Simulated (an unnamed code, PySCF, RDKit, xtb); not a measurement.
**Which structure has the formula CH2F3InSi?**

Given the formula CH2F3InSi and nothing else, which arrangement of the atoms is the most stable in the gas at 298.15 K, and what are its properties?

Plan: many cheap relaxations first (GFN2-xTB), then density-functional screening, relaxation at PBE0-D3(BJ)/def2-SVP, vibrations and a final energy. The numbers are computed, not measured.

6 further runs of the same task are left out: 6 set aside as unsound or not needed.

### 1 Candidates

A program enumerates the bonding patterns with one Lewis structure each (two rings at most, one unusual centre or charged pair), with their diastereomers. O–O, O–halogen and N–halogen bonds and N–N–N chains are not drawn. That gives 107 candidates.

c001 [F][InH][Si]C(F)F (triplet); c005 F/C=[SiH]\[In]([F])[F]; c007 FC(F)[Si-](F)[InH+]; c015 FC(F)[Si@H](F)[In] (triplet); c021 F[C+]1[SiH2][In-]1([F])[F]; c025 F[C](=[SiH2])[In]([F])[F]; c030 F[Si+]1[CH2][In-]1([F])[F]; c039 F[SiH2][In+][C-](F)F; c040 F/C=[Si+]/[InH-]([F])[F]; c049 F[C@H]([SiH])[In]([F])[F] (triplet); c073 [F][In@@H-]1[SiH+][C]1(F)F; c079 F[C][SiH2][In]([F])[F]; c080 [F][InH2-][Si+]=C(F)F; c083 [F][InH][C](F)(F)[SiH]; c090 F[C@H]([In])[SiH](F)F (triplet); c108 F[Si][C@H](F)[InH][F]; c116 F[C+]=[Si-](F)(F)[InH2]; c147 F[C-]([InH+])[SiH](F)F; c163 F[CH2][In]([F])[Si]F (triplet); c171 F[Si-]1(F)(F)[CH2][In+]1; c192 F[C][SiH2][In]([F])[F] (triplet); c202 FC[Si](F)(F)[In]; c221 [CH+]=[Si@H-](F)[In]([F])[F]; c238 F[Si][CH2][In]([F])[F]; c260 F[C@@H]1[Si+](F)[In@@H-]1[F]; c280 F[SiH2][C](F)(F)[In] (triplet); c300 F[C@@H]1[Si@H](F)[In]1[F]; c305 F[CH2][In]([F])[Si]F; c307 F[C@H]1[Si+](F)[In@@H-]1[F]; c315 F[SiH2][C][In]([F])[F] (triplet); c325 FC(F)(F)[SiH2][In]; c358 FC[Si](F)(F)[In] (triplet); c359 F[C](F)(F)[In+][SiH2-]; c378 F[Si](F)(F)[CH-][InH+]; c379 FC=[Si-](F)(F)[InH+]; c384 [F][InH][Si]C(F)F; c390 F[C@H]([In])[SiH](F)F; c393 FC(F)[Si@H](F)[In]; c400 F/[SiH]=[C](/F)[InH][F]; c404 [F][In+][CH-][SiH](F)F; and 67 more.

Candidates are built by distance geometry, with a force field where one applies, in up to four conformers (letters a to d). 16 starts with atoms placed at random are added, to find patterns that the rules miss.

### 2 First filter: tight binding

All 220 starts are relaxed the same way. One of them, c801a (enumerated, embedded by distance geometry), in full:

start.xyz

```xyz
8
c801a
C     -0.942844    -0.492886     1.114774
F     -2.125789     0.164531     1.528036
F     -0.122619    -0.691382     2.213135
F     -1.190177    -1.603081     0.439690
In     0.263224     1.005538     0.000522
Si     0.817907     3.524958     0.891332
H      0.097844     1.290275    -1.551060
H      1.760543     3.016216     1.922905
```

The run is started by

```sh
$ xtb start.xyz --gfn 2 --opt --uhf 2
```

The log of the run, cut to the lines that bear on the results:

```text
* xtb version 6.7.1
[...]
          :  # basis functions                  38          :
[...]
          :  # electrons                        34          :
[...]
          :  Hamiltonian                  GFN2-xTB          :
[...]
          :  net charge                          0          :
          :  unpaired electrons                  2          :
[...]
   *** convergence criteria satisfied after 15 iterations ***
[...]
   *** GEOMETRY OPTIMIZATION CONVERGED AFTER 85 ITERATIONS ***
[...]
   *** convergence criteria satisfied after 3 iterations ***
[...]
         ::                     SUMMARY                     ::
         :::::::::::::::::::::::::::::::::::::::::::::::::::::
         :: total energy             -20.220492531960 Eh    ::
         :: gradient norm              0.000572675718 Eh/a0 ::
         :: HOMO-LUMO gap              0.745326374971 eV    ::
         ::.................................................::
         :: SCC energy               -20.253789457084 Eh    ::
         :: -> isotropic ES            0.043123127736 Eh    ::
         :: -> anisotropic ES         -0.009488677546 Eh    ::
         :: -> anisotropic XC         -0.022455905742 Eh    ::
         :: -> dispersion             -0.005596439291 Eh    ::
         :: repulsion energy           0.033296925124 Eh    ::
         :: add. restraining           0.000000000000 Eh    ::
         :: total charge              -0.000000000000 e     ::
         :::::::::::::::::::::::::::::::::::::::::::::::::::::
[...]
        18        1.0000           -0.3076616              -8.3719 (HOMO)
        19        0.0000           -0.2802713              -7.6266 (LUMO)
[...]
          | TOTAL ENERGY              -20.220492531960 Eh   |
          | GRADIENT NORM               0.000572675718 Eh/α |
          | HOMO-LUMO GAP               0.745326374971 eV   |
           -------------------------------------------------
[...]
```

### 3 Distinct minima at GFN2-xTB

219 of the 220 relaxations converged; 67 ended on a minimum already found. 152 distinct structures remain, the lowest 22 here:

```
label             start                    SMILES after     spin  energy (kcal/mol)           note
c171a             drawn  [F][Si]1([F])([F])[CH2][In]1 ‡  singlet                0.0               
c643b             drawn   [CH2][Si]([F])([F])[F].[In] ‡  singlet                7.7  loosely bound
c643a             drawn     [CH2][Si]([F])[F].[F][In] ‡  singlet               19.0     fell apart
c202a             drawn    [F][CH2][Si]1([F])[F][In]1 ‡  singlet               22.1  bonds changed
c861a  drawn and random      [F][CH2][Si]1[F][In][F]1 ‡  singlet               22.8  bonds changed
c505b  drawn and random           F[C@H]([In])[SiH](F)F  singlet               29.8  bonds changed
c505a             drawn       [F][CH][SiH][F].[F][In] ‡  singlet               45.8     fell apart
 c057  random and drawn      [F][CH2][In][Si]([F])[F] ‡  singlet               47.7               
c889a             drawn      [F][CH2][In][Si]([F])[F] ‡  singlet               47.7               
c404a             drawn    [F][In]1[CH][SiH]1([F])[F] ‡  singlet               56.5  bonds changed
c462a             drawn    [F][In]1[CH][SiH]1([F])[F] ‡  singlet               56.5  bonds changed
c962b             drawn      [F][In][CH][SiH]([F])[F] ‡  singlet               57.2  bonds changed
c962a             drawn      [F][In][CH][SiH]([F])[F] ‡  singlet               57.2  bonds changed
c462b             drawn      [F][In][CH][SiH]([F])[F] ‡  singlet               57.3  bonds changed
c221a             drawn      [F][In][CH][SiH]([F])[F] ‡  singlet               57.4  bonds changed
c393a             drawn              FC(F)[Si@H](F)[In]  singlet               58.4               
c030a             drawn    [F][Si]1[CH2][In]1([F])[F] ‡  singlet               58.9               
c238a             drawn    [F][Si]1[CH2][In]1([F])[F] ‡  singlet               60.6  bonds changed
c238b             drawn    [F][Si]1[CH2][In]1([F])[F] ‡  singlet               60.9  bonds changed
c830a             drawn           C=[Si](F)[In]([F])[F]  singlet               62.5               
c830b             drawn           C=[Si](F)[In]([F])[F]  singlet               63.0               
c921a             drawn    [CH2][In][Si]([F])([F])[F] ‡  singlet               63.2
```

‡ marks the bonded skeleton alone, with all bonds drawn single: no Lewis structure was assigned that passes a check against the bond lengths.

GFN2-xTB has no spin polarisation, so it can't rank spin states and is rough for open shells.

### 4 Screening with a density functional

A choice of the minima (the low ones first, few conformers of a pattern, up to a cap) and the lowest that fell apart get a single point at r2SCAN-D4/def2-SVP on the tight-binding geometry, and one at HF/STO-3G for comparison. The lowest singlets are also tried as triplets at the same geometry (label ending in t). The first, c171a:

input.yaml

```yaml
crystal:
  periodic: [false, false, false]
  atoms:
    - {symbol: C, position_ang: [0.725093, 1.345098, 0.387886]}
    - {symbol: F, position_ang: [-0.238029, -1.238486, 2.085567]}
    - {symbol: F, position_ang: [-1.323016, 0.969350, 2.220589]}
    - {symbol: F, position_ang: [-1.480590, -0.323019, 0.165834]}
    - {symbol: In, position_ang: [-1.471407, 2.487956, -0.166047]}
    - {symbol: Si, position_ang: [-0.326419, 0.115991, 1.240655]}
    - {symbol: H, position_ang: [1.310816, 0.913591, -0.425372]}
    - {symbol: H, position_ang: [1.418019, 1.851709, 1.061440]}
basis:
  gaussian:
    orbitals: def2-SVP
total_charge: 0
magnetization:
  spin_polarized: false
hamiltonian:
  xc: {name: r2SCAN}
  dispersion: d4
scf:
  lower_state_search: off
output: {orbitals: {seedname: orbitals}}
```

The run is started by

```sh
$ dft run input.yaml --threads 2 --pin off --max-ram 4350MiB --events-out events.jsonl --progress --plain --runs-dir runs
```

The log of the run, cut to the lines that bear on the results:

```text
Warning: RAYON_NUM_THREADS=2 ignored (pool sized by the plan → 2); use --threads N
Functional definition: r2SCAN
  name "r2SCAN"
[...]
1230 factors; their error is unknown
[...]
mean field -22264.33829679 eV, -818.1993410965 hartree, gradient 1.7e-6 eV, S^2 0.000000; 0 other end points of the search recorded, 0 dependent functions left out
reference -22264.33830867 eV, -818.1993415329 hartree; 35, 35 occupied and 75, 75 virtual orbitals, 1230 factors
Total energy: -22264.38904050 eV, -818.2012058936 hartree
Checks for a lower state left out: stability, starts, cluster_reference, orbital_swaps, neighbouring_geometries, increment
```

Wall time 2.3 s (2 threads of Intel Xeon Platinum 8259CL at 2.50GHz (Skylake/Cascade Lake), shared host); peak memory 0.16 GiB.

Relative energies in kcal/mol, each column from its lowest structure that stays in one piece:

```
 label                          SMILES     spin  GFN2-xTB  HF/STO-3G  r2SCAN-D4/def2-SVP
 c171a  [F][Si]1([F])([F])[CH2][In]1 ‡  singlet       0.0        9.9                 0.0
 c643b   [CH2][Si]([F])([F])[F].[In] ‡  singlet       7.7       56.0                29.3
 c861a      [F][CH2][Si]1[F][In][F]1 ‡  singlet      22.8        0.0                53.3
 c202a    [F][CH2][Si]1([F])[F][In]1 ‡  singlet      22.1       30.2                64.0
c171at  [F][Si]1([F])([F])[CH2][In]1 ‡  triplet         –          –                66.7
 c643a     [CH2][Si]([F])[F].[F][In] ‡  singlet      19.0      102.7                66.8
c643bt   [CH2][Si]([F])([F])[F].[In] ‡  triplet         –          –                91.6
c861at      [F][CH2][Si]1[F][In][F]1 ‡  triplet         –          –               124.4
```

‡ marks the bonded skeleton alone, with all bonds drawn single: no Lewis structure was assigned that passes a check against the bond lengths.

### 5 A second chance for lost patterns

Some ordinary bonding patterns rearranged or fell apart under GFN2-xTB. Their starts are relaxed at r2SCAN-D4/def2-SVP instead (label ending in r). The first, c025ar:

input.yaml

```yaml
crystal:
  periodic: [false, false, false]
  atoms:
    - {symbol: C, position_ang: [0.104607, 0.081342, 1.206359]}
    - {symbol: F, position_ang: [0.196379, -0.980849, 2.090497]}
    - {symbol: F, position_ang: [-2.353950, 1.293955, -0.424581]}
    - {symbol: F, position_ang: [-2.694774, 2.213175, 2.783521]}
    - {symbol: In, position_ang: [-1.598768, 1.565930, 1.280023]}
    - {symbol: Si, position_ang: [1.261204, 0.486250, 0.074383]}
    - {symbol: H, position_ang: [2.436070, -0.363493, -0.103962]}
    - {symbol: H, position_ang: [1.306530, 1.805628, -0.462656]}
basis:
  gaussian: {orbitals: def2-SVP}
magnetization: {spin_polarized: false}
scf: {lower_state_search: "off"}
relax: {f_tol: 0.01}
hamiltonian: {xc: r2scan, dispersion: d4}
output: {orbitals: {seedname: orbitals}}
```

The run is started by

```sh
$ dft run input.yaml --threads 2 --pin off --max-ram 4350MiB --events-out events.jsonl --progress --plain --runs-dir runs
```

The log of the run, cut to the lines that bear on the results:

```text
Warning: RAYON_NUM_THREADS=2 ignored (pool sized by the plan → 2); use --threads N
[...]
[... 2 set-up lines as earlier in the session ...]
[...]
1230 factors; their error is unknown
[...]
mean field -22257.24203393 eV, -817.9385582464 hartree, gradient 3.2e-6 eV, S^2 0.000000; 0 other end points of the search recorded, 0 dependent functions left out
[...]
reference -22257.24205099 eV, -817.9385588735 hartree; 35, 35 occupied and 75, 75 virtual orbitals, 1230 factors
[...]
Atom 4 at    -1.605195     1.309861     1.294028 Å, force    -0.000507    -0.003475    -0.000486 eV/Å
Atom 5 at     1.287699     0.351955     0.056776 Å, force     0.001671     0.000427    -0.000720 eV/Å
Atom 6 at     2.604151    -0.317831    -0.086193 Å, force    -0.000488    -0.000568    -0.000310 eV/Å
Atom 7 at     0.776773     1.240806    -1.010109 Å, force     0.000370    -0.000595     0.001804 eV/Å
Dipole moment:     0.841910    -0.343942    -0.241899 e Å
Checks for a lower state left out: stability, starts, cluster_reference, orbital_swaps, neighbouring_geometries, increment
```

Wall time 44 s (2 threads of Intel Xeon Platinum 8259CL at 2.50GHz (Skylake/Cascade Lake), shared host); peak memory 0.17 GiB.

Energies at r2SCAN-D4/def2-SVP after that relaxation, from the lowest structure of the screen (which was not relaxed at this level):

```
 label                     SMILES     spin  energy (kcal/mol)
c025ar  F[C](=[SiH2])[In]([F])[F]  singlet              144.4
c300ar  F[C@@H]1[Si@H](F)[In]1[F]  singlet              120.8
c514ar        FC(F)=[Si](F)[InH2]  singlet              142.5
```

### 6 Relaxing the best candidates

3 candidates are relaxed at PBE0-D3(BJ)/def2-SVP (chosen among the lowest in one piece). The first, c171a:

input.yaml

```yaml
crystal:
  periodic: [false, false, false]
  atoms:
    - {symbol: C, position_ang: [0.725093, 1.345098, 0.387886]}
    - {symbol: F, position_ang: [-0.238029, -1.238486, 2.085567]}
    - {symbol: F, position_ang: [-1.323016, 0.969350, 2.220589]}
    - {symbol: F, position_ang: [-1.480590, -0.323019, 0.165834]}
    - {symbol: In, position_ang: [-1.471407, 2.487956, -0.166047]}
    - {symbol: Si, position_ang: [-0.326419, 0.115991, 1.240655]}
    - {symbol: H, position_ang: [1.310816, 0.913591, -0.425372]}
    - {symbol: H, position_ang: [1.418019, 1.851709, 1.061440]}
basis:
  gaussian:
    orbitals: def2-SVP
hamiltonian:
  xc: {name: PBE0}
  dispersion: d3bj
scf:
  lower_state_search: off
relax:
  f_tol: 0.003
```

The run is started by

```sh
$ dft run input.yaml --threads 2 --pin off --max-ram 4350MiB --events-out events.jsonl --progress --plain --runs-dir runs
```

The log of the run, cut to the lines that bear on the results:

```text
Warning: RAYON_NUM_THREADS=2 ignored (pool sized by the plan → 2); use --threads N
[...]
Functional definition: PBE0
  name "PBE0"
[...]
1222 factors; integrals over basis functions are off by at most 3.4e-4 eV
[...]
mean field -22254.77177973 eV, -817.8477780791 hartree, gradient 8.7e-6 eV, S^2 0.000000; 0 other end points of the search recorded, 0 dependent functions left out
[...]
Atom 4 at    -0.878528     2.942691    -0.503402 Å, force    -0.000136     0.000238    -0.000282 eV/Å
Atom 5 at    -0.504980     0.088558     1.272974 Å, force    -0.001557     0.000904     0.000274 eV/Å
Atom 6 at     1.075099     0.875092    -0.402124 Å, force     0.000005    -0.000000     0.000197 eV/Å
Atom 7 at     1.186343     1.831131     1.113037 Å, force    -0.000386     0.000130    -0.000109 eV/Å
Dipole moment:     0.268821     0.658613    -0.435569 e Å
Checks for a lower state left out: stability, starts, cluster_reference, orbital_swaps, neighbouring_geometries, increment
```

Wall time 47 s (2 threads of Intel Xeon Platinum 8259CL at 2.50GHz (Skylake/Cascade Lake), shared host); peak memory 0.26 GiB.

Energy change by step (eV): 0.0000, -0.2236, -0.3478, -0.3957, -0.4206, -0.3911, -0.4446, -0.4449, -0.4450, -0.4451, -0.4451.

After the run. Bond lengths: C1–In5 2.319 Å, C1–Si6 1.797 Å, F2–Si6 1.610 Å, F3–Si6 1.617 Å, F4–Si6 1.617 Å, C1–H7 1.104 Å, C1–H8 1.104 Å. Some angles: In5–C1–Si6 109.9°, C1–Si6–F2 119.7°, C1–Si6–F3 110.2°, C1–Si6–F4 110.1°, F2–Si6–F3 105.3°, F2–Si6–F4 105.3°, F3–Si6–F4 105.3°, In5–C1–H7 107.1°, In5–C1–H8 107.2°, Si6–C1–H7 111.8°.

### 7 After refinement

```
label     spin  r2SCAN-D4/def2-SVP (kcal/mol)  PBE0-D3(BJ)/def2-SVP, relaxed (kcal/mol)  time                                          note
c171a  singlet                            0.0                                       0.0  47 s            rearranged to F[Si](F)(F)[CH2][In]
c643b  singlet                           29.3                                      34.8  39 s  rearranged to [CH2][Si]1([F])([F])[F][In]1 ‡
c861a  singlet                           53.3                                      58.7  34 s
```

‡ marks the bonded skeleton alone, with all bonds drawn single: no Lewis structure was assigned that passes a check against the bond lengths.

c171a: Bond lengths: C1–In5 2.319 Å, C1–Si6 1.797 Å, F2–Si6 1.610 Å, F3–Si6 1.617 Å, F4–Si6 1.617 Å, C1–H7 1.104 Å, C1–H8 1.104 Å. Some angles: In5–C1–Si6 109.9°, C1–Si6–F2 119.7°, C1–Si6–F3 110.2°, C1–Si6–F4 110.1°, F2–Si6–F3 105.3°, F2–Si6–F4 105.3°, F3–Si6–F4 105.3°, In5–C1–H7 107.1°, In5–C1–H8 107.2°, Si6–C1–H7 111.8°.

c643b: Bond lengths: F4–In5 2.379 Å, C1–Si6 1.685 Å, F2–Si6 1.678 Å, F3–Si6 1.679 Å, F4–Si6 1.733 Å, C1–H7 1.092 Å, C1–H8 1.092 Å. Angles: In5–F4–Si6 94.3°, C1–Si6–F2 122.3°, C1–Si6–F3 122.3°, C1–Si6–F4 129.6°, F2–Si6–F3 95.4°, F2–Si6–F4 88.6°, F3–Si6–F4 88.6°, Si6–C1–H7 120.7°, Si6–C1–H8 120.7°, H7–C1–H8 117.4°.

c861a: Bond lengths: C1–F2 1.432 Å, F3–In5 2.368 Å, F4–In5 2.367 Å, C1–Si6 1.959 Å, F3–Si6 1.770 Å, F4–Si6 1.770 Å, C1–H7 1.103 Å, C1–H8 1.103 Å. Some angles: F2–C1–Si6 111.4°, F3–In5–F4 61.3°, In5–F3–Si6 103.0°, In5–F4–Si6 103.0°, C1–Si6–F3 90.6°, C1–Si6–F4 90.6°, F3–Si6–F4 86.0°, F2–C1–H7 106.2°, F2–C1–H8 106.2°, Si6–C1–H7 112.4°.

### 8 Vibrations and thermal terms

The lowest few in one piece go on as finalists. Harmonic vibrations at PBE0-D3(BJ)/def2-SVP test each finalist and give the zero-point energy and the thermal terms. The first, c171a:

input.yaml

```yaml
crystal:
  periodic: [false, false, false]
  atoms:
    - {symbol: C, position_ang: [0.493212, 1.318768, 0.423965]}
    - {symbol: F, position_ang: [0.211016, -1.158290, 1.997920]}
    - {symbol: F, position_ang: [-1.399477, 0.792636, 2.420736]}
    - {symbol: F, position_ang: [-1.568218, -0.568396, 0.247445]}
    - {symbol: In, position_ang: [-0.878528, 2.942691, -0.503402]}
    - {symbol: Si, position_ang: [-0.504980, 0.088558, 1.272974]}
    - {symbol: H, position_ang: [1.075099, 0.875092, -0.402124]}
    - {symbol: H, position_ang: [1.186343, 1.831131, 1.113037]}
basis:
  gaussian:
    orbitals: def2-SVP
magnetization:
  spin_polarized: false
hamiltonian:
  xc: {name: PBE0}
  dispersion: d3bj
scf:
  lower_state_search: off
phonons: {}
```

The run is started by

```sh
$ dft run input.yaml --threads 2 --pin off --max-ram 4350MiB --events-out events.jsonl --progress --plain --runs-dir runs
```

The log of the run, cut to the lines that bear on the results:

```text
Warning: RAYON_NUM_THREADS=2 ignored (pool sized by the plan → 2); use --threads N
[... 2 set-up lines as earlier in the session ...]
[...]
1217 factors; integrals over basis functions are off by at most 3.2e-4 eV
[...]
mean field -22255.20911450 eV, -817.8638498352 hartree, gradient 3.0e-6 eV, S^2 0.000000; 0 other end points of the search recorded, 0 dependent functions left out
[...]
reference -22255.20914227 eV, -817.8638508558 hartree; 35, 35 occupied and 75, 75 virtual orbitals, 1217 factors
[...]
WARN: phonons: modes at or below zero, which the zero-point energy, F, S and C_V leave out: 1, the lowest at -24.44 cm⁻¹. A minimum has none, and a first-order saddle one
[...]
Atom 5 at    -0.504980     0.088558     1.272974 Å, force    -0.001552     0.000885     0.000283 eV/Å
Atom 6 at     1.075099     0.875092    -0.402124 Å, force    -0.000026     0.000036     0.000178 eV/Å
Atom 7 at     1.186343     1.831131     1.113037 Å, force    -0.000407     0.000169    -0.000123 eV/Å
Dipole moment:     0.268822     0.658614    -0.435569 e Å
Vibrations: -24.44 47.42 181.08 206.29 304.04 314.24 389.31 438.86 516.94 724.62 831.13 836.49 918.17 966.66 967.10 1351.27 3076.32 3153.14 cm⁻¹, zero-point energy 0.943710 eV
Checks for a lower state left out: stability, starts, cluster_reference, orbital_swaps, neighbouring_geometries, increment
```

It took 2.6 min on 2 threads of Intel Xeon Platinum 8259CL at 2.50GHz (Skylake/Cascade Lake), shared host; peak memory 0.26 GiB.

### 9 c171a is a saddle point: moving off it

The lowest mode of c171a is imaginary, 24i cm⁻¹. The structure is pushed 0.25 Å along it and relaxed again.

input.yaml

```yaml
basis:
  gaussian:
    orbitals: def2-SVP
crystal:
  periodic: [false, false, false]
  atoms:
    - symbol: C
      position_ang: [0.504540, 1.407851, 0.564882]
    - symbol: F
      position_ang: [0.199128, -1.220326, 1.903078]
    - symbol: F
      position_ang: [-1.367500, 0.710715, 2.539224]
    - symbol: F
      position_ang: [-1.577406, -0.425670, 0.223481]
    - symbol: In
      position_ang: [-0.885797, 2.926594, -0.529509]
    - symbol: Si
      position_ang: [-0.510990, 0.118044, 1.313130]
    - symbol: H
      position_ang: [1.178829, 0.995910, -0.217657]
    - symbol: H
      position_ang: [1.103566, 1.956389, 1.315011]
hamiltonian:
  xc: pbe0
  dispersion: d3bj
relax:
  f_tol: 0.003
scf:
  lower_state_search: off
```

The run is started by

```sh
$ dft run input.yaml --threads 2 --pin off --max-ram 4350MiB --events-out events.jsonl --progress --plain --runs-dir runs
```

The log of the run, cut to the lines that bear on the results:

```text
Warning: RAYON_NUM_THREADS=2 ignored (pool sized by the plan → 2); use --threads N
[...]
[... 2 set-up lines as earlier in the session ...]
[...]
1218 factors; integrals over basis functions are off by at most 3.4e-4 eV
[...]
mean field -22255.20243611 eV, -817.8636044090 hartree, gradient 2.8e-6 eV, S^2 0.000000; 0 other end points of the search recorded, 0 dependent functions left out
[...]
Atom 4 at    -0.795573     2.400260    -1.056024 Å, force     0.000054    -0.000151     0.000187 eV/Å
Atom 5 at    -0.502013     0.164590     1.353825 Å, force     0.000266    -0.001549    -0.000056 eV/Å
Atom 6 at     1.433136     1.050827     0.164669 Å, force    -0.000331     0.000220     0.000169 eV/Å
Atom 7 at     0.805021     2.225876     1.366813 Å, force    -0.000002    -0.000173    -0.000286 eV/Å
Dipole moment:     0.261343     0.573026    -0.432286 e Å
Checks for a lower state left out: stability, starts, cluster_reference, orbital_swaps, neighbouring_geometries, increment
```

It took 87 s on 2 threads of Intel Xeon Platinum 8259CL at 2.50GHz (Skylake/Cascade Lake), shared host; peak memory 0.26 GiB.

The energy changes by -0.40 kcal/mol.

(Part 1 of 2 ends here.)
